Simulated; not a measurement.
# SiGeS3: what a guessed cell relaxes into, part 3 of 3

Where does this trial cell of SiGeS3 go when cell and atoms are let free?

DFT PBE, scalar-relativistic, plane waves, PAW. The steps go on from the part before.

## (4) Relaxation on the finer mesh

The end of the coarse run is made exact in the group found at a tolerance of 0.06 Å and reduced to its primitive cell.

File input.yaml:

```yaml
crystal:
  lattice:
    - [4.5584005549, 0.0, 0.0]
    - [0.0, 4.5584005549, 0.0]
    - [0.0, 0.0, 4.5584005549]
  atoms:
    - { symbol: Si, position: [0.0, 0.0, 0.0] }
    - { symbol: Ge, position: [0.5, 0.5, 0.5] }
    - { symbol: S, position: [0.0, 0.5, 0.0] }
    - { symbol: S, position: [0.0, 0.0, 0.5] }
    - { symbol: S, position: [0.5, 0.0, 0.0] }
basis:
  ecutwfc: 420
kpoints:
  mp_grid: { grid: [8, 8, 8] }
hamiltonian:
  xc: pbe
scf:
  occupations: { method: gaussian, width: 0.1 }
output:
  forces: true
  stress: true
  eigenvalues: true
relax:
  adjacent_minimum: "off"
  f_tol: 0.01
  max_steps: 80
  cell: { stress_tol: 0.05 }
```

Command:

```bash
$ dft run input.yaml --threads 1 --pin off --max-ram 2560MiB --backend cpu --events-out ev --progress --plain --runs-dir out
```

The program printed:

```text
Warning: RAYON_NUM_THREADS=1 ignored (pool sized by the plan → 1); use --threads N
Engine: dft, x86_64-unknown-linux-gnu
Pseudopotentials: kind: paw
Pseudopotential: Si, paw, valence charge 4, recommended cutoff 420 eV (normal), Si.paw
Pseudopotential: Ge, paw, valence charge 14, recommended cutoff 420 eV (normal), Ge.paw
Pseudopotential: S, paw, valence charge 6, recommended cutoff 420 eV (normal), S.paw
Functional definition: PBE
  parameter kappa = 0.804
  parameter beta = 0.06672455060314922
  exchange = pbe_x(kappa = kappa, mu = beta*pi^2/3)
  correlation = pbe_c(beta = beta)
Crystal: 5 atoms, lattice volume = 94.719 Å³
Basis set: ecut = 420 eV, 1863 PW (Γ), exchange–correlation on 64×64×64 points (8 copies of the dense FFT grid, shifted against one another)
Bands: 23, of which v1, the nominal top of the filled ones, is band 18 counted from 1 (17 counted from 0)
Symmetry: 48 space group operations
Space group: Pm-3m (ITA 221), of the structure as read, at distance tolerance 4.6e-5 Å
k-points: 35 of 512
Non-local potential: Si, projectors of the file, l = 0: 2, l = 1: 2, l = 2: 2
Non-local potential: Ge, projectors of the file, l = 0: 2, l = 1: 2, l = 2: 3, l = 3: 1
Non-local potential: S, projectors of the file, l = 0: 2, l = 1: 2, l = 2: 2
PAW form: soft (Blöchl's): semilocal exchange-correlation on the pseudo side does not see the compensation charge
PAW one-centre angular grid: Si, 110 points (default); XC on 64 Gauss nodes
PAW one-centre angular grid: Ge, 590 points (default); XC on 64 Gauss nodes
PAW one-centre angular grid: S, 110 points (default); XC on 64 Gauss nodes
Initial density: superposition of atomic densities (neutral atoms: chi_scale 0, normalization atom), corrected by the library's trained network
Initial wavefunctions: pseudopotential atomic-orbital guess
Functional: x = pbe(κ = 0.804, μ = 0.2195149727645171), c = pbe(β = 0.06672455060314922)
SCF iter   1: F=—  HF=-7636.045587 eV  |F-HF|=—  |Δ(HF+E_count)|=         —  Δρ=2.86e-3  dr2=9.11e-3  ethr=1.77e-3  ⟨swp⟩=6.2  Hψ=4075  notcnv=0
preconditioner: auto → Kerker (q_TF=auto, 2.322 Å⁻¹)  [metal: Δε(μ)=0.016 eV  Ē_g=8.378 eV  σ=0.100 eV  W_gap=0.09  n_scr=18 (ndim 8)  ℏωp=19.5 eV  f_vac=0.000  D(μ)=5.02/eV (n_scr^D=56)]
SCF iter   2: F=—  HF=-7636.044062 eV  |F-HF|=—  |Δ(HF+E_count)|=   1.52e-3  Δρ=1.37e-3  dr2=1.42e-3  ethr=2.53e-5  ⟨swp⟩=1.7  Hψ=1150  notcnv=0  defer=1
SCF iter   3: F=—  HF=-7636.043999 eV  |F-HF|=—  |Δ(HF+E_count)|=   6.39e-5  Δρ=4.47e-4  dr2=1.97e-4  ethr=3.95e-6  ⟨swp⟩=2.0  Hψ=1244  notcnv=0  defer=1
SCF iter   4: F=—  HF=-7636.043992 eV  |F-HF|=—  |Δ(HF+E_count)|=   6.97e-6  Δρ=1.02e-4  dr2=1.20e-5  ethr=5.48e-7  ⟨swp⟩=2.8  Hψ=1496  notcnv=0  defer=1
SCF iter   5: F=—  HF=-7636.044279 eV  |F-HF|=—  |Δ(HF+E_count)|=   2.87e-4  Δρ=5.09e-5  dr2=2.84e-6  ethr=3.35e-8  ⟨swp⟩=2.0  Hψ=1204  notcnv=0  defer=1
SCF iter   6: F=—  HF=-7636.044280 eV  |F-HF|=—  |Δ(HF+E_count)|=   9.78e-7  Δρ=1.26e-5  dr2=1.83e-7  ethr=7.88e-9  ⟨swp⟩=2.1  Hψ=1338  notcnv=0  defer=1
SCF iter   7: F=-7636.044280 eV  HF=-7636.044280 eV  |F-HF|=7.80e-9  |Δ(HF+E_count)|=   1.13e-7  Δρ=2.93e-6  dr2=1.28e-8  ethr=2.78e-10  ⟨swp⟩=5.8  Hψ=2990  notcnv=0
SCF 1 converged in 7 iterations: F = -7636.044280 eV  dr2 = 1.28e-8
relax step   1: F+E_penalty+E_count = -7636.04427997 eV  Δ(F+E_penalty+E_count) = +0.000e0 eV  max|allowed force component| = 1.914e-29 eV/Å  Δτ_max = 0.0000 Å  P = -0.410 GPa  Ω = 94.719 Å³  (7 SCF iters, dr2 threshold 1.00e-7 eV, accepted)
Crystal: 5 atoms, lattice volume = 94.373 Å³
Basis set: ecut = 420 eV, 1839 PW (Γ), exchange–correlation on 64×64×64 points (8 copies of the dense FFT grid, shifted against one another)
Initial density: handed on by an earlier stage of this run
Initial wavefunctions: those handed on with the density
iter 1 solved again at ethr=8.38e-8 eV; its pass at ethr=3.10e-3 eV (dr2=3.02e-5 eV) is discarded
SCF iter   1: F=—  HF=-7636.044649 eV  |F-HF|=—  |Δ(HF+E_count)|=         —  Δρ=1.76e-4  dr2=2.96e-5  ethr=8.38e-8  ⟨swp⟩=2.0  Hψ=4456  notcnv=0
preconditioner: auto → Kerker (q_TF=auto, 2.323 Å⁻¹)  [metal: Δε(μ)=0.023 eV  Ē_g=8.411 eV  σ=0.100 eV  W_gap=0.13  n_scr=18 (ndim 8)  ℏωp=19.5 eV  f_vac=0.000  D(μ)=4.99/eV (n_scr^D=56)]
SCF iter   2: F=—  HF=-7636.044933 eV  |F-HF|=—  |Δ(HF+E_count)|=   2.84e-4  Δρ=9.46e-5  dr2=8.43e-6  ethr=8.22e-8  ⟨swp⟩=1.0  Hψ=805  notcnv=0
SCF iter   3: F=—  HF=-7636.044931 eV  |F-HF|=—  |Δ(HF+E_count)|=   2.36e-6  Δρ=2.41e-5  dr2=8.08e-7  ethr=2.34e-8  ⟨swp⟩=2.1  Hψ=1436  notcnv=0
SCF iter   4: F=-7636.044931 eV  HF=-7636.044931 eV  |F-HF|=9.60e-9  |Δ(HF+E_count)|=   1.66e-7  Δρ=9.58e-6  dr2=7.73e-8  ethr=1.17e-9  ⟨swp⟩=5.2  Hψ=3356  notcnv=0
SCF 2 converged in 4 iterations: F = -7636.044931 eV  dr2 = 7.73e-8
relax step   2: F+E_penalty+E_count = -7636.04493092 eV  Δ(F+E_penalty+E_count) = -6.510e-4 eV  max|allowed force component| = 4.067e-29 eV/Å  Δτ_max = 0.0000 Å  P = -0.163 GPa  Ω = 94.373 Å³  energy of the carried Pulay correction = +3.014e-5 eV  (4 SCF iters, dr2 threshold 4.20e-7 eV, accepted)
Crystal: 5 atoms, lattice volume = 94.144 Å³
iter 1 solved again at ethr=3.92e-8 eV; its pass at ethr=3.10e-3 eV (dr2=1.41e-5 eV) is discarded
SCF iter   1: F=—  HF=-7636.044779 eV  |F-HF|=—  |Δ(HF+E_count)|=         —  Δρ=1.17e-4  dr2=1.37e-5  ethr=3.92e-8  ⟨swp⟩=2.1  Hψ=4454  notcnv=0
preconditioner: auto → Kerker (q_TF=auto, 2.324 Å⁻¹)  [metal: Δε(μ)=0.018 eV  Ē_g=8.425 eV  σ=0.100 eV  W_gap=0.10  n_scr=18 (ndim 8)  ℏωp=19.5 eV  f_vac=0.000  D(μ)=4.96/eV (n_scr^D=32)]
SCF iter   2: F=—  HF=-7636.045067 eV  |F-HF|=—  |Δ(HF+E_count)|=   2.88e-4  Δρ=6.46e-5  dr2=4.29e-6  ethr=3.82e-8  ⟨swp⟩=1.0  Hψ=805  notcnv=0
SCF iter   3: F=—  HF=-7636.045066 eV  |F-HF|=—  |Δ(HF+E_count)|=   1.06e-6  Δρ=1.52e-5  dr2=3.26e-7  ethr=1.19e-8  ⟨swp⟩=2.3  Hψ=1428  notcnv=0
SCF iter   4: F=-7636.045066 eV  HF=-7636.045066 eV  |F-HF|=1.54e-9  |Δ(HF+E_count)|=   1.59e-8  Δρ=6.88e-6  dr2=4.08e-8  ethr=1.85e-10  ⟨swp⟩=5.0  Hψ=3002  notcnv=0
SCF 3 converged in 4 iterations: F = -7636.045066 eV  dr2 = 4.08e-8
relax step   3: F+E_penalty+E_count = -7636.04506628 eV  Δ(F+E_penalty+E_count) = -1.354e-4 eV  max|allowed force component| = 7.445e-30 eV/Å  Δτ_max = 0.0000 Å  P = +0.002 GPa  Ω = 94.144 Å³  energy of the carried Pulay correction = +5.007e-5 eV  (4 SCF iters, dr2 threshold 6.67e-8 eV, accepted)
Initial wavefunctions: pseudopotential atomic-orbital guess (no wavefunctions were taken with the density)
iter 1 solved again at ethr=1.83e-7 eV; its pass at ethr=3.10e-3 eV (dr2=6.57e-5 eV) is discarded
SCF iter   1: F=—  HF=-7636.044722 eV  |F-HF|=—  |Δ(HF+E_count)|=         —  Δρ=9.13e-6  dr2=7.02e-8  ethr=1.83e-7  ⟨swp⟩=3.0  Hψ=6024  notcnv=0
preconditioner: auto → Kerker (q_TF=auto, 2.324 Å⁻¹)  [metal: Δε(μ)=0.018 eV  Ē_g=8.425 eV  σ=0.100 eV  W_gap=0.10  n_scr=18 (ndim 8)  ℏωp=19.5 eV  f_vac=0.000  D(μ)=4.95/eV (n_scr^D=32)]
SCF iter   2: F=—  HF=-7636.045012 eV  |F-HF|=—  |Δ(HF+E_count)|=   2.90e-4  Δρ=4.69e-6  dr2=2.29e-8  ethr=1.95e-10  ⟨swp⟩=3.0  Hψ=1613  notcnv=0
SCF iter   3: F=—  HF=-7636.045012 eV  |F-HF|=—  |Δ(HF+E_count)|=   7.48e-9  Δρ=3.00e-6  dr2=9.78e-9  ethr=6.35e-11  ⟨swp⟩=1.0  Hψ=805  notcnv=0
SCF iter   4: F=—  HF=-7636.045012 eV  |F-HF|=—  |Δ(HF+E_count)|=   5.40e-9  Δρ=1.41e-6  dr2=1.95e-9  ethr=2.72e-11  ⟨swp⟩=2.2  Hψ=1126  notcnv=0
SCF iter   5: F=—  HF=-7636.045012 eV  |F-HF|=—  |Δ(HF+E_count)|=   1.58e-9  Δρ=6.46e-7  dr2=3.91e-10  ethr=5.41e-12  ⟨swp⟩=2.5  Hψ=1373  notcnv=0
SCF iter   6: F=—  HF=-7636.045012 eV  |F-HF|=—  |Δ(HF+E_count)|=  8.37e-11  Δρ=2.85e-7  dr2=8.10e-11  ethr=1.09e-12  ⟨swp⟩=2.2  Hψ=1320  notcnv=0
SCF iter   7: F=-7636.045012 eV  HF=-7636.045012 eV  |F-HF|=1.82e-12  |Δ(HF+E_count)|=  5.46e-12  Δρ=5.57e-8  dr2=2.31e-12  ethr=1.00e-12  ⟨swp⟩=4.6  Hψ=2732  notcnv=0
SCF 4 converged in 7 iterations: F = -7636.045012 eV  dr2 = 2.31e-12
relax step   4: F+E_penalty+E_count = -7636.04501162 eV  Δ(F+E_penalty+E_count) = +5.466e-5 eV  max|allowed force component| = 1.176e-29 eV/Å  Δτ_max = 0.0000 Å  P = +0.002 GPa  Ω = 94.144 Å³  stress off target by 1.63e-3 GPa  SCF on the basis re-selected at this cell (its energy is not comparable with the rows above)  (7 SCF iters)
basis re-selected at this cell: Δ(F+E_penalty+E_count) = +5.466e-5 eV, ΔP = -0.000 GPa vs the last step (what re-selecting the basis moved, of the pressure what is left beyond the Pulay correction that the steps carried, after the strain that the cell walked since its last selection, with what the two solves' SCF thresholds leave and, on support functions, any second-order correction that the steps lacked; it is no measure of the basis error at this ecutwfc). This SCF's stress stands 1.63e-3 GPa from its target on what of the cell is left free (relax.cell.stress_tol is 5.00e-2 GPa) and its largest allowed force component is 1.18e-29 eV/Å (relax.f_tol is 1.00e-2 eV/Å): within both
SCF converged after 7 iterations
Free energy (F): -7636.045012 eV
Harris-Foulkes:  -7636.045012 eV  (|F-HF|=1.82e-12)
Internal energy: -7636.020248 eV  (E = F + TS)
E sigma→0 (E₀):  -7636.032630 eV
Entropy (-TS):   -0.024764 eV (-4.953 meV/atom)
Fermi energy:    7.629098 eV
--- Per-component energies (eV) ---
  E_band       = -140.065058
  E_kinetic    = 470.721712
  E_local      = -2789.509366  (includes V_loc(G=0)·N_el)
  E_nonlocal   = 521.596250
  E_hartree    = 1173.400410
  E_xc         = -421.228095
  E_vxc        = -372.409156  (∫ρ·V_xc dr)
  E_paw        = -4326.228745  (= ΣΔE_a)
  E_vpaw       = -317.265614  (= ΣTr[D̂ρ^β])
  E_aug_tail   = 0.000294  (compensation charges beyond the density's cutoff)
  E_ewald      = -2264.772707
  E_smearing   = -0.024764  (= −TS)
  E_closure    = -0.000000  (closes the sum)
  Σ components = -7636.045012   (vs F -7636.045012, Δ=0.00e0)
--- Forces (eV/Å), atoms counted from 1 ---
  atom   1  Si    -0.00000000    -0.00000000    -0.00000000
  atom   2  Ge     0.00000000     0.00000000     0.00000000
  atom   3  S      0.00000000    -0.00000000     0.00000000
  atom   4  S      0.00000000     0.00000000    -0.00000000
  atom   5  S      0.00000000    -0.00000000     0.00000000
  max |Σ_I F_I| component: 1.48e-29 eV/Å
--- Stress (GPa, compression-positive) ---
        0.001628       0.000000       0.000000
        0.000000       0.001628      -0.000000
        0.000000      -0.000000       0.001628
  P = ⅓ Tr σ = 0.0016 GPa (0.016 kbar)
--- Band table (eV; the first three rows and the last of 35) ---
  k-point 0: bands = ["-18.0713", "-18.0713", "-18.0701", "-18.0701", "-18.0701", "-7.8970", "-4.1757", "-4.1757", "-0.0171", "0.7949", "0.7949", "0.7949", "5.0069", "5.8824", "5.8824", "5.8824", "6.3424", "6.3424", "6.3424", "10.9473", "10.9473", "10.9473", "11.8266"]
  k-point 1: bands = ["-18.0713", "-18.0712", "-18.0701", "-18.0701", "-18.0701", "-7.8201", "-4.3659", "-4.1681", "-0.2565", "0.8494", "0.8494", "1.2406", "4.5442", "5.7352", "5.7352", "6.2139", "6.2696", "6.2696", "6.5920", "10.4801", "10.7358", "10.7358", "11.8940"]
  k-point 2: bands = ["-18.0713", "-18.0709", "-18.0702", "-18.0702", "-18.0701", "-7.6022", "-4.8457", "-4.1494", "-0.3764", "0.9936", "0.9936", "1.6095", "4.4692", "5.2407", "5.2407", "5.9334", "6.3163", "6.3163", "7.6673", "9.5208", "10.3116", "10.3116", "12.0759"]
  k-point 34: bands = ["-18.0708", "-18.0708", "-18.0708", "-18.0699", "-18.0699", "-5.3298", "-5.3298", "-5.3298", "-3.4325", "-0.0758", "2.3233", "2.3233", "2.3233", "5.5690", "5.5690", "8.0285", "8.0285", "8.0285", "9.9800", "9.9800", "9.9800", "10.9580", "10.9580"]
--- Relaxed structure (3 steps of the walk, 3 accepted, 1 SCFs on fresh bases) ---
  F+E_penalty+E_count = -7636.04501162 eV   max|allowed force component| = 1.176e-29 eV/Å   (the final SCF, on the basis selected at the relaxed cell)
  cell:  # Å, volume = 94.1443 Å³
    - [4.549160761989955, -5.7777898331617076e-34, -5.7777898331617076e-34]
    - [-5.7777898331617076e-34, 4.549160761989955, 2.407412430484045e-35]
    - [-5.7777898331617076e-34, 2.407412430484045e-35, 4.549160761989955]
  atoms:
    - { symbol: Si, position: [-3.135751484236952e-36, -4.951186551094132e-38, 3.300791036443047e-37] }
    - { symbol: Ge, position: [0.5, 0.5, 0.5] }
    - { symbol: S, position: [-1.1002636787917246e-36, 0.5, -2.7506591948210473e-38] }
    - { symbol: S, position: [-9.352241269903854e-37, -1.320316414372278e-37, 0.5] }
    - { symbol: S, position: [0.5, 1.4303427824821018e-37, 2.750659197702321e-38] }
```

Run time: 39 s. Hardware: 1 thread of Intel Xeon at 2.50GHz (Skylake/Cascade Lake), shared host; peak memory 0.42 GiB.

The steps of the relaxation:

```
step  E - E(step 1) (eV/cell)  largest force component (eV/Å)  pressure (GPa)  volume (Å³)
   1                   0.0000                          0.0000           -0.41        94.72
   2                  -0.0007                          0.0000           -0.16        94.37
   3                  -0.0008                          0.0000            0.00        94.14
   4                  -0.0007                          0.0000            0.00        94.14
```

Step 1 is the start. Step 4 repeats the geometry before it on a plane-wave basis chosen anew for that cell, so its energy need not be comparable with the rows above.

|  | before | after | change |
| --- | --- | --- | --- |
| a (Å) | 4.558 | 4.549 | -0.2 % |
| b (Å) | 4.558 | 4.549 | -0.2 % |
| c (Å) | 4.558 | 4.549 | -0.2 % |
| volume (Å³/atom) | 18.94 | 18.83 | -0.6 % |
| shortest distance (Å) | 2.279 | 2.275 | -0.2 % |
| space group (0.01 Å) | Pm-3m | Pm-3m | same |

Forces and stress were held to the start's 48 operations: a distortion of lower symmetry was not tested.

## (5) Results

The summary covers parts 1 to 3. Changes of volume or cell count from the first structure of part 1.

| quantity | value |
| --- | --- |
| symmetry at the end (tolerance 0.05 Å) | space group Pm-3m (No. 221) |
| conventional cell | a = 4.549 Å, b = 4.549 Å, c = 4.549 Å, α = 90.00°, β = 90.00°, γ = 90.00° |
| volume | 18.83 Å³/atom |
| energy over the elements | +0.19 eV/atom |
| gap on the mesh | none (metal) |

What this shows: The symmetry goes from space group R-3m (No. 166) to space group Pm-3m (No. 221), and the volume per atom shrinks by 13.4 % from the first guess. The formation energy is positive, so the separate elements lie lower. No finished test with a distortion of lower symmetry is shown, so the end may be a saddle point.
